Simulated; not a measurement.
# B2O: a trial structure relaxed, part 3 of 3

Aim: relax B2O from this start, anti-cadmium chloride type (R-3m, No. 166), and see where it ends.

DFT PBE, scalar-relativistic, plane waves, PAW. The steps go on from the part before.

## (5) The relaxation (candidate A)

input.yaml reads:

```yaml
crystal:
  lattice:
    - [1.2445608522, 0.718547543, 3.7280242015]
    - [-1.2445608522, 0.718547543, 3.7280242015]
    - [0.0, -1.4370950861, 3.7280242015]
  atoms:
    - { symbol: B, position: [0.7815212309, 0.7815212309, 0.7815212309] }
    - { symbol: B, position: [0.2184787691, 0.2184787691, 0.2184787691] }
    - { symbol: O, position: [0.0, 0.0, 0.0] }
basis:
  ecutwfc: 420
kpoints:
  mp_grid: { grid: [24, 24, 24] }
hamiltonian:
  xc: pbe
scf:
  occupations: { method: gaussian, width: 0.1 }
output:
  forces: true
  stress: true
  eigenvalues: true
relax:
  adjacent_minimum: "off"
  f_tol: 0.01
  max_steps: 80
  cell: { stress_tol: 0.05 }
```

The run is started by

```
$ dft run input.yaml --threads 1 --pin off --max-ram 2560MiB --backend cpu --events-out ev --progress --plain --runs-dir out
```

The log of the run:

```text
Warning: RAYON_NUM_THREADS=1 ignored (pool sized by the plan → 1); use --threads N
basis.fft_grid_basis auto: the FFT boxes are laid along the combinations [[1, 0, -1], [0, 1, -1], [0, 0, 1]] of the cell's own vectors, 2.489, 2.489 and 3.995 Å long. The dense box has 18×18×27 points. Along the cell's own vectors, as sized, it would have 27×27×27, 2.25 times as many. Of the 12 symmetry operations that the crystal satisfies within crystal.symmetry.tolerance (time reversal apart; of a slab, those that keep its plane) the dense box along the cell's own vectors carries 12, and the one as laid loses 8 of those. basis.fft_grid_basis: typed keeps the cell's own vectors: state it where this run's energies or levels are differenced outside the engine with another run's, or held beside a run that keeps those vectors.
Engine: dft, x86_64-unknown-linux-gnu
Pseudopotentials: kind: paw
Pseudopotential: B, paw, valence charge 3, recommended cutoff 420 eV (normal), B.paw
Pseudopotential: O, paw, valence charge 6, recommended cutoff 420 eV (normal), O.paw
Functional definition: PBE
  parameter kappa = 0.804
  parameter beta = 0.06672455060314922
  exchange = pbe_x(kappa = kappa, mu = beta*pi^2/3)
  correlation = pbe_c(beta = beta)
Crystal: 3 atoms, lattice volume = 20.003 Å³
Basis set: ecut = 420 eV, 367 PW (Γ), FFT grids on a1−a3, a2−a3, a3, exchange–correlation on 36×36×54 points (8 copies of the dense FFT grid, shifted against one another)
Bands: 10, of which v1, the nominal top of the filled ones, is band 6 counted from 1 (5 counted from 0)
Symmetry: 12 space group operations
Space group: R-3m (ITA 166), of the structure as read, at distance tolerance 2.7e-5 Å
k-points: 1313 of 13824
Non-local potential: B, projectors of the file, l = 0: 2, l = 1: 2, l = 2: 1
Non-local potential: O, projectors of the file, l = 0: 2, l = 1: 2, l = 2: 1
PAW form: soft (Blöchl's): semilocal exchange-correlation on the pseudo side does not see the compensation charge
PAW one-centre angular grid: B, 110 points (default); XC on 64 Gauss nodes
PAW one-centre angular grid: O, 110 points (default); XC on 64 Gauss nodes
Initial density: superposition of atomic densities (neutral atoms: chi_scale 0, normalization atom), corrected by the library's trained network
Initial wavefunctions: pseudopotential atomic-orbital guess
Functional: x = pbe(κ = 0.804, μ = 0.2195149727645171), c = pbe(β = 0.06672455060314922)
SCF iter   1: F=—  HF=-874.425615 eV  |F-HF|=—  |Δ(HF+E_count)|=         —  Δρ=1.32e-2  dr2=1.71e-2  ethr=1.77e-3  ⟨swp⟩=5.0  Hψ=78322  notcnv=0
preconditioner: auto → none  [metal: Δε(μ)=0.005 eV  Ē_g=13.607 eV  σ=0.100 eV  W_gap=0.03  n_scr=2 (ndim 8)  ℏωp=28.8 eV  f_vac=0.000  D(μ)=0.60/eV (n_scr^D=2)  sad-step TF]
SCF iter   2: F=—  HF=-874.423030 eV  |F-HF|=—  |Δ(HF+E_count)|=   2.59e-3  Δρ=7.37e-3  dr2=6.39e-3  ethr=1.43e-4  ⟨swp⟩=1.0  Hψ=23634  notcnv=0
SCF iter   3: F=—  HF=-874.421523 eV  |F-HF|=—  |Δ(HF+E_count)|=   1.51e-3  Δρ=3.96e-4  dr2=3.84e-5  ethr=5.33e-5  ⟨swp⟩=2.4  Hψ=18443  notcnv=0
SCF iter   4: F=—  HF=-874.421499 eV  |F-HF|=—  |Δ(HF+E_count)|=   2.31e-5  Δρ=5.71e-5  dr2=5.09e-7  ethr=3.20e-7  ⟨swp⟩=2.2  Hψ=16975  notcnv=0
iter 5 did not close the SCF: its close was put off for the readings that it lacked (scf_convergence_deferred on its scf_iter line)
SCF iter   5: F=-874.421500 eV  HF=-874.421500 eV  |F-HF|=9.45e-10  |Δ(HF+E_count)|=   9.93e-8  Δρ=5.05e-6  dr2=1.48e-9  ethr=4.25e-9  ⟨swp⟩=2.4  Hψ=19806  notcnv=0
SCF iter   6: F=-874.421500 eV  HF=-874.421500 eV  |F-HF|=1.82e-12  |Δ(HF+E_count)|=   1.25e-9  Δρ=3.64e-7  dr2=1.75e-11  ethr=1.23e-11  ⟨swp⟩=2.3  Hψ=44453  notcnv=0
SCF 1 converged in 6 iterations: F = -874.421500 eV  dr2 = 1.75e-11
relax step   1: F+E_penalty+E_count = -874.42149955 eV  Δ(F+E_penalty+E_count) = +0.000e0 eV  max|allowed force component| = 1.693e-2 eV/Å  Δτ_max = 0.0000 Å  P = -0.046 GPa  Ω = 20.003 Å³  (6 SCF iters, dr2 threshold 1.00e-7 eV, accepted)
Crystal: 3 atoms, lattice volume = 19.993 Å³
Initial density: handed on by an earlier stage of this run
Initial wavefunctions: those handed on with the density
iter 1 solved again at ethr=6.70e-8 eV; its pass at ethr=3.10e-3 eV (dr2=8.04e-6 eV) is discarded
SCF iter   1: F=—  HF=-874.421583 eV  |F-HF|=—  |Δ(HF+E_count)|=         —  Δρ=3.30e-4  dr2=9.69e-6  ethr=6.70e-8  ⟨swp⟩=2.0  Hψ=92750  notcnv=0
preconditioner: auto → none  [metal: Δε(μ)=0.006 eV  Ē_g=13.599 eV  σ=0.100 eV  W_gap=0.03  n_scr=2 (ndim 8)  ℏωp=28.8 eV  f_vac=0.000  D(μ)=0.61/eV (n_scr^D=2)]
SCF iter   2: F=—  HF=-874.421563 eV  |F-HF|=—  |Δ(HF+E_count)|=   2.01e-5  Δρ=1.47e-4  dr2=1.81e-6  ethr=6.70e-8  ⟨swp⟩=1.0  Hψ=13180  notcnv=0
iter 3 did not close the SCF: its close was put off for the readings that it lacked (scf_convergence_deferred on its scf_iter line)
SCF iter   3: F=-874.421563 eV  HF=-874.421563 eV  |F-HF|=7.95e-9  |Δ(HF+E_count)|=   4.15e-7  Δρ=9.84e-6  dr2=1.48e-8  ethr=1.51e-8  ⟨swp⟩=1.3  Hψ=14951  notcnv=0
iter 4 did not close the SCF: its close was put off for the readings that it lacked (scf_convergence_deferred on its scf_iter line)
SCF iter   4: F=-874.421563 eV  HF=-874.421563 eV  |F-HF|=3.26e-10  |Δ(HF+E_count)|=   6.21e-9  Δρ=1.72e-6  dr2=4.36e-10  ethr=1.23e-10  ⟨swp⟩=2.1  Hψ=20001  notcnv=0
iter 5 did not close the SCF: its close was put off for the readings that it lacked (scf_convergence_deferred on its scf_iter line)
SCF iter   5: F=-874.421563 eV  HF=-874.421563 eV  |F-HF|=7.39e-12  |Δ(HF+E_count)|=  6.63e-11  Δρ=4.11e-7  dr2=1.35e-11  ethr=3.63e-12  ⟨swp⟩=2.6  Hψ=20470  notcnv=0
SCF iter   6: F=-874.421563 eV  HF=-874.421563 eV  |F-HF|=0.00e0  |Δ(HF+E_count)|=  2.50e-12  Δρ=5.09e-8  dr2=1.23e-13  ethr=1.00e-12  ⟨swp⟩=1.0  Hψ=31512  notcnv=0
SCF 2 converged in 6 iterations: F = -874.421563 eV  dr2 = 1.23e-13
relax step   2: F+E_penalty+E_count = -874.42156285 eV  Δ(F+E_penalty+E_count) = -6.329e-5 eV  max|allowed force component| = 1.427e-2 eV/Å  Δτ_max = 0.0003 Å  P = -0.080 GPa  Ω = 19.993 Å³  energy of the carried Pulay correction = +4.673e-5 eV  (6 SCF iters, dr2 threshold 3.00e-7 eV, accepted)
Crystal: 3 atoms, lattice volume = 19.996 Å³
iter 1 solved again at ethr=2.11e-8 eV; its pass at ethr=3.10e-3 eV (dr2=2.54e-6 eV) is discarded
SCF iter   1: F=—  HF=-874.421597 eV  |F-HF|=—  |Δ(HF+E_count)|=         —  Δρ=1.54e-4  dr2=2.86e-6  ethr=2.11e-8  ⟨swp⟩=2.1  Hψ=92297  notcnv=0
preconditioner: auto → none  [metal: Δε(μ)=0.000 eV  Ē_g=13.599 eV  σ=0.100 eV  W_gap=0.00  n_scr=2 (ndim 8)  ℏωp=28.8 eV  f_vac=0.000  D(μ)=0.61/eV (n_scr^D=2)]
SCF iter   2: F=—  HF=-874.421578 eV  |F-HF|=—  |Δ(HF+E_count)|=   1.83e-5  Δρ=6.90e-5  dr2=5.43e-7  ethr=2.11e-8  ⟨swp⟩=1.0  Hψ=13130  notcnv=0
iter 3 did not close the SCF: its close was put off for the readings that it lacked (scf_convergence_deferred on its scf_iter line)
SCF iter   3: F=-874.421578 eV  HF=-874.421578 eV  |F-HF|=2.89e-9  |Δ(HF+E_count)|=   1.41e-7  Δρ=5.25e-6  dr2=5.05e-9  ethr=4.53e-9  ⟨swp⟩=1.1  Hψ=13856  notcnv=0
iter 4 did not close the SCF: its close was put off for the readings that it lacked (scf_convergence_deferred on its scf_iter line)
SCF iter   4: F=-874.421578 eV  HF=-874.421578 eV  |F-HF|=3.15e-10  |Δ(HF+E_count)|=   2.72e-9  Δρ=1.50e-6  dr2=4.21e-10  ethr=4.21e-11  ⟨swp⟩=2.6  Hψ=20436  notcnv=0
iter 5 did not close the SCF: its close was put off for the readings that it lacked (scf_convergence_deferred on its scf_iter line)
SCF iter   5: F=-874.421578 eV  HF=-874.421578 eV  |F-HF|=6.82e-13  |Δ(HF+E_count)|=  5.96e-11  Δρ=2.98e-7  dr2=4.68e-12  ethr=3.51e-12  ⟨swp⟩=2.2  Hψ=16766  notcnv=0
SCF iter   6: F=-874.421578 eV  HF=-874.421578 eV  |F-HF|=0.00e0  |Δ(HF+E_count)|=  4.55e-13  Δρ=3.36e-8  dr2=5.11e-14  ethr=1.00e-12  ⟨swp⟩=1.0  Hψ=31512  notcnv=0
SCF 3 converged in 6 iterations: F = -874.421578 eV  dr2 = 5.11e-14
relax step   3: F+E_penalty+E_count = -874.42157820 eV  Δ(F+E_penalty+E_count) = -1.535e-5 eV  max|allowed force component| = 1.113e-2 eV/Å  Δτ_max = 0.0000 Å  P = -0.054 GPa  Ω = 19.996 Å³  energy of the carried Pulay correction = +3.466e-5 eV  (6 SCF iters, dr2 threshold 3.00e-7 eV, accepted)
[... 13 lines left out ...]
relax step   4: F+E_penalty+E_count = -874.42161079 eV  Δ(F+E_penalty+E_count) = -3.259e-5 eV  max|allowed force component| = 4.215e-4 eV/Å  Δτ_max = 0.0004 Å  P = -0.007 GPa  Ω = 19.990 Å³  energy of the carried Pulay correction = +6.203e-5 eV  (6 SCF iters, dr2 threshold 2.13e-8 eV, accepted)
[... 14 lines left out ...]
relax step   5: F+E_penalty+E_count = -874.42154664 eV  Δ(F+E_penalty+E_count) = +6.414e-5 eV  max|allowed force component| = 3.888e-4 eV/Å  Δτ_max = 0.0000 Å  P = -0.013 GPa  Ω = 19.990 Å³  stress off target by 7.83e-2 GPa  SCF on the basis re-selected at this cell (its energy is not comparable with the rows above)  (7 SCF iters)
[... 15 lines left out ...]
relax step   6: F+E_penalty+E_count = -874.42154723 eV  Δ(F+E_penalty+E_count) = -5.846e-7 eV  max|allowed force component| = 1.686e-5 eV/Å  Δτ_max = 0.0000 Å  P = +0.000 GPa  Ω = 19.990 Å³  energy of the carried Pulay correction = +4.481e-8 eV  (7 SCF iters, dr2 threshold 1.53e-8 eV, accepted)
iter 1 solved again at ethr=2.27e-8 eV; its pass at ethr=3.10e-3 eV (dr2=2.72e-6 eV) is discarded
SCF iter   1: F=—  HF=-874.421565 eV  |F-HF|=—  |Δ(HF+E_count)|=         —  Δρ=9.33e-7  dr2=3.14e-11  ethr=2.27e-8  ⟨swp⟩=2.8  Hψ=114819  notcnv=0
eigensolver tolerance schedule: the retry pair's looser diagonalisation over-reported the residual by 86569.05 of it (diagonalisation noise at 1.72 of the residual, at the tolerance the schedule requests for it); recorded, not acted on — ethr = c·dr2/N_el stays at c = 1.0e-1
SCF iter   2: F=—  HF=-874.421547 eV  |F-HF|=—  |Δ(HF+E_count)|=   1.75e-5  Δρ=3.48e-7  dr2=6.08e-12  ethr=1.00e-12  ⟨swp⟩=3.1  Hψ=25982  notcnv=0
iter 3 did not close the SCF: its close was put off for the readings that it lacked (scf_convergence_deferred on its scf_iter line)
SCF iter   3: F=-874.421547 eV  HF=-874.421547 eV  |F-HF|=2.73e-12  |Δ(HF+E_count)|=  3.18e-12  Δρ=2.25e-7  dr2=2.33e-12  ethr=1.00e-12  ⟨swp⟩=1.0  Hψ=13130  notcnv=0
iter 4 did not close the SCF: its close was put off for the readings that it lacked (scf_convergence_deferred on its scf_iter line)
SCF iter   4: F=-874.421547 eV  HF=-874.421547 eV  |F-HF|=0.00e0  |Δ(HF+E_count)|=  2.96e-12  Δρ=1.27e-8  dr2=1.05e-14  ethr=1.00e-12  ⟨swp⟩=1.0  Hψ=13130  notcnv=0
iter 5 did not close the SCF: its close was put off for the readings that it lacked (scf_convergence_deferred on its scf_iter line)
SCF iter   5: F=-874.421547 eV  HF=-874.421547 eV  |F-HF|=0.00e0  |Δ(HF+E_count)|=    0.00e0  Δρ=6.06e-9  dr2=1.81e-15  ethr=1.00e-12  ⟨swp⟩=1.0  Hψ=13130  notcnv=0
iter 6 did not close the SCF: its close was put off for the readings that it lacked (scf_convergence_deferred on its scf_iter line)
SCF iter   6: F=-874.421547 eV  HF=-874.421547 eV  |F-HF|=2.27e-13  |Δ(HF+E_count)|=  3.41e-13  Δρ=3.18e-9  dr2=4.82e-16  ethr=1.00e-12  ⟨swp⟩=1.0  Hψ=13130  notcnv=0
SCF iter   7: F=-874.421547 eV  HF=-874.421547 eV  |F-HF|=0.00e0  |Δ(HF+E_count)|=  1.14e-13  Δρ=1.58e-9  dr2=1.17e-16  ethr=1.00e-12  ⟨swp⟩=1.1  Hψ=31683  notcnv=0
SCF 7 converged in 7 iterations: F = -874.421547 eV  dr2 = 1.17e-16
relax step   7: F+E_penalty+E_count = -874.42154750 eV  Δ(F+E_penalty+E_count) = -2.682e-7 eV  max|allowed force component| = 1.521e-5 eV/Å  Δτ_max = 0.0000 Å  P = +0.000 GPa  Ω = 19.990 Å³  stress off target by 9.28e-4 GPa  SCF on the basis re-selected at this cell (its energy is not comparable with the rows above)  (7 SCF iters)
basis re-selected at this cell: Δ(F+E_penalty+E_count) = -2.682e-7 eV, ΔP = +0.000 GPa vs the last step (what re-selecting the basis moved, of the pressure what is left beyond the Pulay correction that the steps carried, after the strain that the cell walked since its last selection, with what the two solves' SCF thresholds leave and, on support functions, any second-order correction that the steps lacked; it is no measure of the basis error at this ecutwfc). This SCF's stress stands 9.28e-4 GPa from its target on what of the cell is left free (relax.cell.stress_tol is 5.00e-2 GPa) and its largest allowed force component is 1.52e-5 eV/Å (relax.f_tol is 1.00e-2 eV/Å): within both
SCF converged after 7 iterations
Free energy (F): -874.421547 eV
Harris-Foulkes:  -874.421547 eV  (|F-HF|=0.00e0)
Internal energy: -874.418515 eV  (E = F + TS)
E sigma→0 (E₀):  -874.420031 eV
Entropy (-TS):   -0.003033 eV (-1.011 meV/atom)
Fermi energy:    11.595339 eV
--- Per-component energies (eV) ---
  E_band       = 32.291864
  E_kinetic    = 264.362573
  E_local      = -317.786597  (includes V_loc(G=0)·N_el)
  E_nonlocal   = 72.833299
  E_hartree    = 110.529585
  E_xc         = -136.203170
  E_vxc        = -168.268844  (∫ρ·V_xc dr)
  E_paw        = -314.128296  (= ΣΔE_a)
  E_vpaw       = -39.910035  (= ΣTr[D̂ρ^β])
  E_aug_tail   = 0.002298  (compensation charges beyond the density's cutoff)
  E_ewald      = -554.028206
  E_smearing   = -0.003033  (= −TS)
  E_closure    = -0.000000  (closes the sum)
  Σ components = -874.421547   (vs F -874.421547, Δ=0.00e0)
--- Forces (eV/Å), atoms counted from 1 ---
  atom   1  B     -0.00000000    -0.00000000    -0.00001521
  atom   2  B      0.00000000     0.00000000     0.00001521
  atom   3  O     -0.00000000     0.00000000    -0.00000000
  max |Σ_I F_I| component: 8.33e-17 eV/Å
--- Stress (GPa, compression-positive) ---
        0.000928      -0.000000      -0.000000
       -0.000000       0.000928       0.000000
       -0.000000       0.000000      -0.000777
  P = ⅓ Tr σ = 0.0004 GPa (0.004 kbar)
--- Band table (eV; the first three rows and the last of 1313) ---
  k-point 0: bands = ["-11.3596", "-0.5740", "1.2154", "8.7278", "8.7278", "15.1601", "16.4056", "16.4056", "17.1041", "21.1452"]
  k-point 1: bands = ["-11.3255", "-0.5549", "1.2715", "8.5495", "8.6968", "15.2859", "16.1753", "16.3054", "17.1130", "21.1315"]
  k-point 2: bands = ["-11.2242", "-0.4958", "1.4359", "8.0633", "8.6088", "15.5562", "15.6427", "16.0300", "17.0823", "21.0714"]
  k-point 1312: bands = ["-11.0319", "-3.7271", "6.9529", "8.5811", "8.5811", "11.2676", "17.4273", "17.4273", "19.2424", "20.1079"]
--- Relaxed structure (5 steps of the walk, 5 accepted, 2 SCFs on fresh bases) ---
  F+E_penalty+E_count = -874.42154750 eV   max|allowed force component| = 1.521e-5 eV/Å   (the final SCF, on the basis selected at the relaxed cell)
  cell:  # Å, volume = 19.9895 Å³
    - [1.2438588694597958, 0.7181422530998423, 3.72966228042944]
    - [-1.2438588694597958, 0.7181422530998423, 3.72966228042944]
    - [-8.034350015593334e-36, -1.436284506249707, 3.729662280419808]
  atoms:
    - { symbol: B, position: [0.7814623532095508, 0.7814623532095508, 0.7814623532095507] }
    - { symbol: B, position: [0.21853764679044896, 0.21853764679044896, 0.21853764679044896] }
    - { symbol: O, position: [-2.1773021307336673e-36, 2.1212464931662238e-36, -2.8027818782746505e-38] }
```

It took 69 s on 1 thread of Intel Xeon 6975P-C (Granite Rapids), shared host; peak memory 0.65 GiB.

Step by step:

```
step  E - E(step 1) (eV/cell)  largest force component (eV/Å)  pressure (GPa)  volume (Å³)
   1                   0.0000                          0.0169           -0.05        20.00
   2                  -0.0001                          0.0143           -0.08        19.99
   3                  -0.0001                          0.0111           -0.05        20.00
   4                  -0.0001                          0.0004           -0.01        19.99
   5                   0.0000                          0.0004           -0.01        19.99
   6                   0.0000                          0.0000            0.00        19.99
   7                   0.0000                          0.0000            0.00        19.99
```

Step 1 is the start. Steps 5, 7 each repeat the geometry before them on a plane-wave basis chosen anew, so the energy can jump there without any move.

Lengths and angles in the start's conventional setting:

|  | before | after | change |
| --- | --- | --- | --- |
| a (Å) | 2.489 | 2.488 | -0.1 % |
| b (Å) | 2.489 | 2.488 | -0.1 % |
| c (Å) | 11.184 | 11.189 | 0.0 % |
| volume (Å³/atom) | 6.67 | 6.66 | -0.1 % |
| shortest distance (Å) | 1.846 | 1.847 | 0.0 % |
| space group (0.01 Å) | R-3m | R-3m | same |

The run keeps the 12 symmetry operations of the start, so it could not have lowered the symmetry.

## (6) Ranking

The summary covers parts 1 to 3.

Formation energies count from the elements, computed with the same settings in runs not shown here.

Rows marked E are candidates relaxed earlier by the same steps.

| candidate | start | space group at the end | atoms | volume (Å³/atom) | energy above the lowest (meV/atom) | gap on the mesh (eV) | formation energy (eV/atom) |
| --- | --- | --- | --- | --- | --- | --- | --- |
| A | anti-cadmium chloride type (R-3m, No. 166) | R-3m | 3 | 6.66 | 0.0 | 0.00 | +0.792 |
| E3 | Ti2Pd type (I4/mmm, No. 139) | I4/mmm | 3 | 6.48 | 496.0 | 0.00 | +1.288 |
| E1 | anti-fluorite type (Fm-3m, No. 225) | Fm-3m | 3 | 10.02 | 1519.2 | 0.00 | +2.312 |
| E2 | anti-beta-cristobalite type (Fd-3m, No. 227) | Fd-3m | 6 | 14.05 | 1560.4 | 0.00 | +2.353 |

What this shows: A (R-3m) is lowest, 496 meV/atom under E3. The ranking holds among these candidates alone. The lowest formation energy here, +0.79 eV/atom, is positive, so the elements lie lower than the structures tried; another structure of the compound can lie lower. Spin polarisation is off in the runs that give these values; a magnetic solution could lie lower.
